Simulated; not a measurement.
# Ir: a trial structure relaxed, part 3 of 3

Aim: relax Ir from this start, graphite type (P6_3/mmc, No. 194), and see where it ends.

DFT r2SCAN, scalar-relativistic, plane waves, PAW. The steps go on from the part before.

**5. Full relaxation**

input.yaml reads:

```yaml
crystal:
  lattice:
    - [4.2434715597, 0.0, 0.0]
    - [-2.1217357798, 3.6749541709, 0.0]
    - [0.0, 0.0, 4.8378316188]
  atoms:
    - { symbol: Ir, position: [0.0, 0.0, 0.25] }
    - { symbol: Ir, position: [0.0, 0.0, 0.75] }
    - { symbol: Ir, position: [0.3333333333, 0.6666666667, 0.75] }
    - { symbol: Ir, position: [0.6666666667, 0.3333333333, 0.25] }
basis:
  ecutwfc: 500
kpoints:
  mp_grid: { grid: [12, 12, 10] }
hamiltonian:
  xc: r2scan
scf:
  occupations: { method: gaussian, width: 0.1 }
output:
  forces: true
  stress: true
  eigenvalues: true
relax:
  adjacent_minimum: "off"
  f_tol: 0.01
  max_steps: 80
  cell: { stress_tol: 0.05 }
```

Output:

```text
Warning: RAYON_NUM_THREADS=1 ignored (pool sized by the plan → 1); use --threads N
Engine: dft, aarch64-unknown-linux-gnu
Pseudopotentials: kind: paw
Pseudopotential: Ir, paw, valence charge 17, recommended cutoff 500 eV (meta_gga), Ir.paw
Functional definition: r2SCAN
  parameter k0 = 0.174
  parameter k1 = 0.065
  parameter a1 = 4.9479
  exchange = r2scan_x(k0 = k0, k1 = k1, a1 = a1)
  correlation = r2scan_c
Crystal: 4 atoms, lattice volume = 75.444 Å³
Basis set: ecut = 500 eV, 1907 PW (Γ), exchange–correlation on 128×128×144 points (64 copies of the dense FFT grid, shifted against one another)
Bands: 41, of which v1, the nominal top of the filled ones, is band 34 counted from 1 (33 counted from 0)
Symmetry: 24 space group operations
Space group: P63/mmc (ITA 194), of the structure as read, at distance tolerance 4.2e-5 Å
k-points: 114 of 1440
Non-local potential: Ir, projectors of the file, l = 0: 3, l = 1: 2, l = 2: 2, l = 3: 1
PAW form: soft (Blöchl's): semilocal exchange-correlation on the pseudo side does not see the compensation charge
PAW frozen core: Ir, regenerated for the run's functional (the file was generated under x = pbe(κ = 0.804, μ = 0.2195149727645171), c = pbe(β = 0.06672455060314922))
PAW one-centre angular grid: Ir, 590 points (default); XC on 160 Gauss nodes
Initial density: superposition of atomic densities (neutral atoms: chi_scale 0, normalization atom), corrected by the library's trained network
Initial wavefunctions: pseudopotential atomic-orbital guess
Functional: x = r2scan, c = r2scan; τ floored in thin density (d = 2e-4 eV/Å³)
SCF iter   1: F=—  HF=-47788.723547 eV  |F-HF|=—  |Δ(HF+E_count)|=         —  Δρ=1.62e-2  dr2=1.94e-1  dr2_τ=1.41e-1  ethr=1.77e-3  ⟨swp⟩=5.8  Hψ=16533  notcnv=0
preconditioner: auto → Kerker (q_TF=auto, 2.681 Å⁻¹)  [metal: Δε(μ)=0.002 eV  Ē_g=5.890 eV  σ=0.100 eV  W_gap=0.01  n_scr=22 (ndim 8)  ℏωp=25.7 eV  f_vac=0.003  D(μ)=9.65/eV (n_scr^D=144)]
SCF iter   2: F=—  HF=-47788.754588 eV  |F-HF|=—  |Δ(HF+E_count)|=   3.10e-2  Δρ=9.84e-3  dr2=1.03e-1  dr2_τ=2.26e-2  ethr=2.85e-4  ⟨swp⟩=2.2  Hψ=6714  notcnv=0  defer=103
SCF iter   3: F=—  HF=-47788.749467 eV  |F-HF|=—  |Δ(HF+E_count)|=   5.12e-3  Δρ=5.83e-3  dr2=3.16e-2  dr2_τ=7.44e-3  ethr=1.51e-4  ⟨swp⟩=1.1  Hψ=4641  notcnv=0  defer=103
SCF iter   4: F=—  HF=-47788.748516 eV  |F-HF|=—  |Δ(HF+E_count)|=   9.51e-4  Δρ=1.48e-3  dr2=1.79e-3  dr2_τ=7.44e-5  ethr=4.65e-5  ⟨swp⟩=2.2  Hψ=5634  notcnv=0  defer=103
SCF iter   5: F=—  HF=-47788.749029 eV  |F-HF|=—  |Δ(HF+E_count)|=   5.13e-4  Δρ=4.52e-4  dr2=2.88e-4  dr2_τ=2.02e-5  ethr=2.63e-6  ⟨swp⟩=2.0  Hψ=6548  notcnv=0  defer=103
SCF iter   6: F=—  HF=-47788.749055 eV  |F-HF|=—  |Δ(HF+E_count)|=   2.66e-5  Δρ=1.65e-4  dr2=2.00e-5  dr2_τ=2.39e-6  ethr=4.23e-7  ⟨swp⟩=2.4  Hψ=6162  notcnv=0  defer=103
SCF iter   7: F=—  HF=-47788.749050 eV  |F-HF|=—  |Δ(HF+E_count)|=   5.09e-6  Δρ=4.85e-5  dr2=1.97e-6  dr2_τ=7.89e-8  ethr=2.94e-8  ⟨swp⟩=2.1  Hψ=5915  notcnv=0  defer=103
SCF iter   8: F=-47788.749051 eV  HF=-47788.749051 eV  |F-HF|=4.05e-8  |Δ(HF+E_count)|=   8.26e-7  Δρ=1.06e-5  dr2=6.97e-8  dr2_τ=5.37e-9  ethr=1.47e-10  ⟨swp⟩=6.0  Hψ=20173  notcnv=0
SCF 1 converged in 8 iterations: F = -47788.749051 eV  dr2 = 6.97e-8
relax step   1: F+E_penalty+E_count = -47788.74905111 eV  Δ(F+E_penalty+E_count) = +0.000e0 eV  max|allowed force component| = 3.527e-17 eV/Å  Δτ_max = 0.0000 Å  P = +0.201 GPa  Ω = 75.444 Å³  (8 SCF iters, dr2 threshold 1.00e-7 eV, accepted)
Crystal: 4 atoms, lattice volume = 75.640 Å³
Initial density: handed on by an earlier stage of this run
Initial wavefunctions: those handed on with the density
iter 1 solved again at ethr=1.02e-6 eV; its pass at ethr=3.10e-3 eV (dr2=6.96e-4 eV) is discarded
SCF iter   1: F=—  HF=-47788.747797 eV  |F-HF|=—  |Δ(HF+E_count)|=         —  Δρ=8.57e-4  dr2=7.95e-4  dr2_τ=2.38e-3  ethr=1.02e-6  ⟨swp⟩=2.8  Hψ=18780  notcnv=0
preconditioner: auto → Kerker (q_TF=auto, 2.680 Å⁻¹)  [metal: Δε(μ)=0.007 eV  Ē_g=5.859 eV  σ=0.100 eV  W_gap=0.04  n_scr=22 (ndim 8)  ℏωp=25.6 eV  f_vac=0.001  D(μ)=9.93/eV (n_scr^D=144)]
SCF iter   2: F=—  HF=-47788.749661 eV  |F-HF|=—  |Δ(HF+E_count)|=   1.86e-3  Δρ=6.27e-4  dr2=5.47e-4  dr2_τ=1.67e-4  ethr=1.02e-6  ⟨swp⟩=2.0  Hψ=7965  notcnv=0
SCF iter   3: F=—  HF=-47788.749624 eV  |F-HF|=—  |Δ(HF+E_count)|=   3.71e-5  Δρ=2.31e-4  dr2=1.25e-5  dr2_τ=1.85e-6  ethr=8.05e-7  ⟨swp⟩=1.0  Hψ=4674  notcnv=0
SCF iter   4: F=—  HF=-47788.749621 eV  |F-HF|=—  |Δ(HF+E_count)|=   3.53e-6  Δρ=1.17e-4  dr2=3.61e-6  dr2_τ=2.44e-7  ethr=1.84e-8  ⟨swp⟩=1.0  Hψ=4675  notcnv=0
SCF iter   5: F=-47788.749622 eV  HF=-47788.749622 eV  |F-HF|=6.16e-9  |Δ(HF+E_count)|=   1.52e-6  Δρ=1.91e-5  dr2=2.63e-7  dr2_τ=2.87e-8  ethr=5.88e-10  ⟨swp⟩=3.0  Hψ=18307  notcnv=0
the search or the solves at the SCF's close seem to have found levels that the self-consistency loop had missed (the run counts 1). By its estimate they hold under 1e-12 electrons; where the run keeps them, the occupations were computed again with them
SCF 2 converged in 5 iterations: F = -47788.749622 eV  dr2 = 2.63e-7
relax step   2: F+E_penalty+E_count = -47788.74962205 eV  Δ(F+E_penalty+E_count) = -5.709e-4 eV  max|allowed force component| = 2.111e-17 eV/Å  Δτ_max = 0.0000 Å  P = -0.224 GPa  Ω = 75.640 Å³  energy of the carried Pulay correction = -1.114e-4 eV  (5 SCF iters, dr2 threshold 4.00e-7 eV, accepted)
Crystal: 4 atoms, lattice volume = 75.563 Å³
iter 1 solved again at ethr=5.85e-7 eV; its pass at ethr=3.10e-3 eV (dr2=3.98e-4 eV) is discarded
SCF iter   1: F=—  HF=-47788.749281 eV  |F-HF|=—  |Δ(HF+E_count)|=         —  Δρ=6.60e-4  dr2=4.60e-4  dr2_τ=9.35e-4  ethr=5.85e-7  ⟨swp⟩=2.6  Hψ=18368  notcnv=0
preconditioner: auto → Kerker (q_TF=auto, 2.681 Å⁻¹)  [metal: Δε(μ)=0.004 eV  Ē_g=5.877 eV  σ=0.100 eV  W_gap=0.02  n_scr=22 (ndim 8)  ℏωp=25.6 eV  f_vac=0.001  D(μ)=9.91/eV (n_scr^D=144)]
SCF iter   2: F=—  HF=-47788.749855 eV  |F-HF|=—  |Δ(HF+E_count)|=   5.74e-4  Δρ=4.88e-4  dr2=3.24e-4  dr2_τ=9.93e-5  ethr=5.85e-7  ⟨swp⟩=2.0  Hψ=6646  notcnv=0
SCF iter   3: F=—  HF=-47788.749834 eV  |F-HF|=—  |Δ(HF+E_count)|=   2.14e-5  Δρ=1.72e-4  dr2=9.24e-6  dr2_τ=1.05e-6  ethr=4.76e-7  ⟨swp⟩=1.0  Hψ=4675  notcnv=0
SCF iter   4: F=—  HF=-47788.749823 eV  |F-HF|=—  |Δ(HF+E_count)|=   1.04e-5  Δρ=9.14e-5  dr2=2.98e-6  dr2_τ=1.49e-7  ethr=1.36e-8  ⟨swp⟩=1.5  Hψ=5498  notcnv=0
SCF iter   5: F=-47788.749825 eV  HF=-47788.749825 eV  |F-HF|=6.31e-8  |Δ(HF+E_count)|=   1.22e-6  Δρ=1.59e-5  dr2=2.31e-7  dr2_τ=3.51e-8  ethr=4.72e-10  ⟨swp⟩=3.1  Hψ=18631  notcnv=0
the search or the solves at the SCF's close seem to have found levels that the self-consistency loop had missed (the run counts 1). By its estimate they hold under 1e-12 electrons; where the run keeps them, the occupations were computed again with them
SCF 3 converged in 5 iterations: F = -47788.749825 eV  dr2 = 2.31e-7
relax step   3: F+E_penalty+E_count = -47788.74982457 eV  Δ(F+E_penalty+E_count) = -2.025e-4 eV  max|allowed force component| = 2.689e-17 eV/Å  Δτ_max = 0.0000 Å  P = +0.104 GPa  Ω = 75.563 Å³  energy of the carried Pulay correction = -5.641e-5 eV  (5 SCF iters, dr2 threshold 3.21e-7 eV, accepted)
Crystal: 4 atoms, lattice volume = 75.593 Å³
iter 1 solved again at ethr=1.29e-8 eV; its pass at ethr=3.10e-3 eV (dr2=8.80e-6 eV) is discarded
SCF iter   1: F=—  HF=-47788.749790 eV  |F-HF|=—  |Δ(HF+E_count)|=         —  Δρ=1.07e-4  dr2=1.06e-5  dr2_τ=4.36e-5  ethr=1.29e-8  ⟨swp⟩=3.3  Hψ=20208  notcnv=0
preconditioner: auto → Kerker (q_TF=auto, 2.681 Å⁻¹)  [metal: Δε(μ)=0.003 eV  Ē_g=5.873 eV  σ=0.100 eV  W_gap=0.01  n_scr=22 (ndim 8)  ℏωp=25.6 eV  f_vac=0.001  D(μ)=9.87/eV (n_scr^D=144)]
SCF iter   2: F=—  HF=-47788.749821 eV  |F-HF|=—  |Δ(HF+E_count)|=   3.14e-5  Δρ=7.54e-5  dr2=7.34e-6  dr2_τ=2.26e-6  ethr=1.29e-8  ⟨swp⟩=2.0  Hψ=7392  notcnv=0
SCF iter   3: F=—  HF=-47788.749821 eV  |F-HF|=—  |Δ(HF+E_count)|=   5.60e-7  Δρ=3.00e-5  dr2=2.87e-7  dr2_τ=3.96e-8  ethr=1.08e-8  ⟨swp⟩=1.0  Hψ=4674  notcnv=0
SCF iter   4: F=—  HF=-47788.749821 eV  |F-HF|=—  |Δ(HF+E_count)|=  7.35e-10  Δρ=1.54e-5  dr2=7.63e-8  dr2_τ=6.10e-9  ethr=4.23e-10  ⟨swp⟩=1.6  Hψ=5713  notcnv=0
SCF iter   5: F=-47788.749821 eV  HF=-47788.749821 eV  |F-HF|=1.46e-11  |Δ(HF+E_count)|=   1.04e-8  Δρ=2.19e-6  dr2=3.27e-9  dr2_τ=3.35e-10  ethr=6.80e-11  ⟨swp⟩=4.0  Hψ=15022  notcnv=0
SCF 4 converged in 5 iterations: F = -47788.749821 eV  dr2 = 3.27e-9
relax step   4: F+E_penalty+E_count = -47788.74982079 eV  Δ(F+E_penalty+E_count) = +3.783e-6 eV  max|allowed force component| = 4.395e-17 eV/Å  Δτ_max = 0.0000 Å  P = -0.000 GPa  Ω = 75.593 Å³  energy of the carried Pulay correction = -7.610e-5 eV  (5 SCF iters, dr2 threshold 4.62e-8 eV, accepted)
Initial wavefunctions: pseudopotential atomic-orbital guess (no wavefunctions were taken with the density)
iter 1 solved again at ethr=1.73e-7 eV; its pass at ethr=3.10e-3 eV (dr2=1.18e-4 eV) is discarded
SCF iter   1: F=—  HF=-47788.749876 eV  |F-HF|=—  |Δ(HF+E_count)|=         —  Δρ=7.56e-5  dr2=9.77e-8  dr2_τ=2.46e-7  ethr=1.73e-7  ⟨swp⟩=3.3  Hψ=26769  notcnv=0
preconditioner: auto → Kerker (q_TF=auto, 2.681 Å⁻¹)  [metal: Δε(μ)=0.003 eV  Ē_g=5.873 eV  σ=0.100 eV  W_gap=0.02  n_scr=22 (ndim 8)  ℏωp=25.6 eV  f_vac=0.001  D(μ)=9.88/eV (n_scr^D=144)]
SCF iter   2: F=—  HF=-47788.749882 eV  |F-HF|=—  |Δ(HF+E_count)|=   5.24e-6  Δρ=3.83e-5  dr2=2.59e-8  dr2_τ=6.60e-7  ethr=1.44e-10  ⟨swp⟩=2.9  Hψ=9368  notcnv=0
SCF iter   3: F=—  HF=-47788.749895 eV  |F-HF|=—  |Δ(HF+E_count)|=   1.37e-5  Δρ=4.73e-6  dr2=2.30e-8  dr2_τ=6.84e-9  ethr=3.80e-11  ⟨swp⟩=2.0  Hψ=6839  notcnv=0
SCF iter   4: F=—  HF=-47788.749896 eV  |F-HF|=—  |Δ(HF+E_count)|=   5.63e-8  Δρ=1.20e-6  dr2=6.45e-10  dr2_τ=3.47e-10  ethr=3.38e-11  ⟨swp⟩=1.1  Hψ=4685  notcnv=0
SCF iter   5: F=—  HF=-47788.749896 eV  |F-HF|=—  |Δ(HF+E_count)|=   5.46e-9  Δρ=3.55e-7  dr2=8.99e-11  dr2_τ=1.53e-11  ethr=1.00e-12  ⟨swp⟩=2.0  Hψ=6761  notcnv=0
SCF iter   6: F=-47788.749896 eV  HF=-47788.749896 eV  |F-HF|=1.46e-11  |Δ(HF+E_count)|=  8.73e-11  Δρ=1.09e-7  dr2=9.72e-12  dr2_τ=1.17e-12  ethr=1.00e-12  ⟨swp⟩=4.0  Hψ=15195  notcnv=0
SCF 5 converged in 6 iterations: F = -47788.749896 eV  dr2 = 9.72e-12
relax step   5: F+E_penalty+E_count = -47788.74989551 eV  Δ(F+E_penalty+E_count) = -7.472e-5 eV  max|allowed force component| = 4.597e-17 eV/Å  Δτ_max = 0.0000 Å  P = +0.001 GPa  Ω = 75.593 Å³  stress off target by 2.69e-3 GPa  SCF on the basis re-selected at this cell (its energy is not comparable with the rows above)  (6 SCF iters)
basis re-selected at this cell: Δ(F+E_penalty+E_count) = -7.472e-5 eV, ΔP = +0.001 GPa vs the last step (what re-selecting the basis moved, of the pressure what is left beyond the Pulay correction that the steps carried, after the strain that the cell walked since its last selection, with what the two solves' SCF thresholds leave and, on support functions, any second-order correction that the steps lacked; it is no measure of the basis error at this ecutwfc). This SCF's stress stands 2.69e-3 GPa from its target on what of the cell is left free (relax.cell.stress_tol is 5.00e-2 GPa) and its largest allowed force component is 4.60e-17 eV/Å (relax.f_tol is 1.00e-2 eV/Å): within both
SCF converged after 6 iterations
Free energy (F): -47788.749896 eV
Harris-Foulkes:  -47788.749896 eV  (|F-HF|=1.46e-11)
Internal energy: -47788.700491 eV  (E = F + TS)
E sigma→0 (E₀):  -47788.725193 eV
Entropy (-TS):   -0.049405 eV (-12.351 meV/atom)
Fermi energy:    17.735224 eV
--- Per-component energies (eV) ---
  E_band       = -890.628636
  E_kinetic    = 2488.622322
  E_local      = -6348.747398  (includes V_loc(G=0)·N_el)
  E_nonlocal   = 303.864786
  E_hartree    = 2434.392554
  E_xc         = -1014.267328
  E_vxc        = -1323.025290  (∫ρ·V_xc dr)
  E_paw        = -37001.419816  (= ΣΔE_a)
  E_vpaw       = -962.650776  (= ΣTr[D̂ρ^β])
  E_aug_tail   = -0.000074  (compensation charges beyond the density's cutoff)
  E_vtau       = 82.522584  (kinetic-family band-sum trace: ∫τ·v_τ [+ j·A + Jᵃ·Aᵃ] dr)
  E_ewald      = -8649.877963
  E_core_change = -1.267574  (= ΣΔE_core)
  E_smearing   = -0.049405  (= −TS)
  E_closure    = 0.000000  (closes the sum)
  Σ components = -47788.749896   (vs F -47788.749896, Δ=0.00e0)
--- Forces (eV/Å), atoms counted from 1 ---
  atom   1  Ir    -0.00000000     0.00000000    -0.00000000
  atom   2  Ir     0.00000000    -0.00000000     0.00000000
  atom   3  Ir    -0.00000000     0.00000000    -0.00000000
  atom   4  Ir     0.00000000    -0.00000000     0.00000000
  max |Σ_I F_I| component: 4.63e-18 eV/Å
--- Stress (GPa, compression-positive) ---
       -0.000226       0.000000      -0.000000
       -0.000000      -0.000226      -0.000000
       -0.000000      -0.000000       0.002692
  P = ⅓ Tr σ = 0.0007 GPa (0.007 kbar)
--- Band table (eV; the first three rows and the last of 114) ---
  k-point 0: bands = ["-77.0428", "-76.9381", "-76.2198", "-76.2174", "-34.0055", "-33.5093", "-33.5093", "-33.3901", "-33.3901", "-32.7269", "-32.4559", "-32.4559", "-32.4514", "-32.4514", "-32.2465", "-32.2041", "8.7722", "10.9515", "11.9139", "12.0646", "12.0646", "13.8972", "13.8972", "14.4089", "14.4089", "14.8935", "14.8935", "15.1100", "15.1100", "15.3806", "15.3806", "16.2287", "17.6551", "17.6551", "17.8222", "18.0970", "18.0970", "18.2911", "23.8561", "25.3882", "25.3882"]
  k-point 1: bands = ["-77.0403", "-76.9407", "-76.2197", "-76.2175", "-33.9758", "-33.5063", "-33.5063", "-33.3930", "-33.3930", "-32.7598", "-32.4559", "-32.4559", "-32.4516", "-32.4516", "-32.2456", "-32.2055", "8.8766", "11.0638", "11.8696", "12.1248", "12.1248", "13.9158", "13.9158", "14.3444", "14.3444", "14.7924", "14.7924", "15.1203", "15.1203", "15.5291", "15.5291", "16.2361", "17.2238", "17.6372", "17.6372", "17.9482", "17.9482", "18.6121", "23.9097", "25.5533", "25.5533"]
  k-point 2: bands = ["-77.0329", "-76.9482", "-76.2195", "-76.2176", "-33.8893", "-33.4978", "-33.4978", "-33.4014", "-33.4014", "-32.8548", "-32.4558", "-32.4558", "-32.4521", "-32.4521", "-32.2429", "-32.2093", "9.1709", "11.4055", "11.7276", "12.2989", "12.2989", "13.9719", "13.9719", "14.1525", "14.1525", "14.6638", "14.6638", "15.1561", "15.1561", "15.7780", "15.7780", "16.2632", "16.3864", "17.5812", "17.5812", "17.5819", "17.5819", "18.5522", "24.2218", "25.9817", "25.9817"]
  k-point 113: bands = ["-76.9840", "-76.9840", "-76.2258", "-76.2258", "-33.5266", "-33.5266", "-33.3756", "-33.3756", "-33.2432", "-33.2432", "-32.6695", "-32.6695", "-32.3705", "-32.3705", "-32.2354", "-32.2354", "11.8517", "11.8517", "12.1169", "12.1169", "12.8857", "12.8857", "13.5141", "13.5141", "13.7898", "13.7898", "14.0120", "14.0120", "15.9737", "15.9737", "16.7104", "16.7104", "17.7947", "17.7947", "19.0706", "19.0706", "19.2483", "19.2483", "19.6115", "19.6115", "19.9236"]
--- Relaxed structure (4 steps of the walk, 4 accepted, 1 SCFs on fresh bases) ---
  F+E_penalty+E_count = -47788.74989551 eV   max|allowed force component| = 4.597e-17 eV/Å   (the final SCF, on the basis selected at the relaxed cell)
  cell:  # Å, volume = 75.5932 Å³
    - [4.238438454563829, -2.8833248390460546e-11, -1.697124655890288e-30]
    - [-2.1192192272569437, 3.6705953740435486, 2.1582138887262812e-19]
    - [-2.646048638816754e-33, 2.841144380410792e-19, 4.85892413579322]
  atoms:
    - { symbol: Ir, position: [-2.3923661027935195e-34, -9.62964972193618e-35, 0.25] }
    - { symbol: Ir, position: [1.504632769052528e-34, 7.222237291452134e-35, 0.75] }
    - { symbol: Ir, position: [0.3333333333333332, 0.6666666666666667, 0.75] }
    - { symbol: Ir, position: [0.6666666666666665, 0.33333333333333326, 0.25] }
```

Run time: 3.3 min. Hardware: 1 thread of an Arm CPU, shared host; peak memory 0.71 GiB.

Relaxation path:

```
step  energy from step 1 (eV/cell)  largest force component (eV/Å)  pressure (GPa)  volume (Å³)
   1                        0.0000                          0.0000            0.20        75.44
   2                       -0.0006                          0.0000           -0.22        75.64
   3                       -0.0008                          0.0000            0.10        75.56
   4                       -0.0008                          0.0000            0.00        75.59
   5                       -0.0008                          0.0000            0.00        75.59
```

Step 1 is the start. Step 5 repeats the geometry before it on a plane-wave basis chosen anew for that cell, so its energy need not be comparable with the rows above.

|  | before | after | change |
| --- | --- | --- | --- |
| a (Å) | 4.243 | 4.238 | -0.1 % |
| b (Å) | 4.243 | 4.238 | -0.1 % |
| c (Å) | 4.838 | 4.859 | +0.4 % |
| volume (Å³/atom) | 18.86 | 18.90 | +0.2 % |
| shortest distance (Å) | 2.419 | 2.429 | +0.4 % |
| space group (0.01 Å) | P6_3/mmc | P6_3/mmc | same |

Forces and stress were held to the start's 24 operations: a distortion of lower symmetry was not tested.

**6. Results**

What follows sums up all 3 parts. Changes of volume or cell count from the first structure of part 1.

```
       quantity                                                                       value
           cell  a = 4.238 Å, b = 4.238 Å, c = 4.859 Å, α = 90.00°, β = 90.00°, γ = 120.00°
    space group                                                          P6_3/mmc (No. 194)
         volume                                                               18.90 Å³/atom
gap on the mesh                                                                none (metal)
```

In words: The space group stayed P6_3/mmc, and from the first guess the volume went from 15.43 to 18.90 Å³/atom. Spin-orbit coupling is left out for Ir.
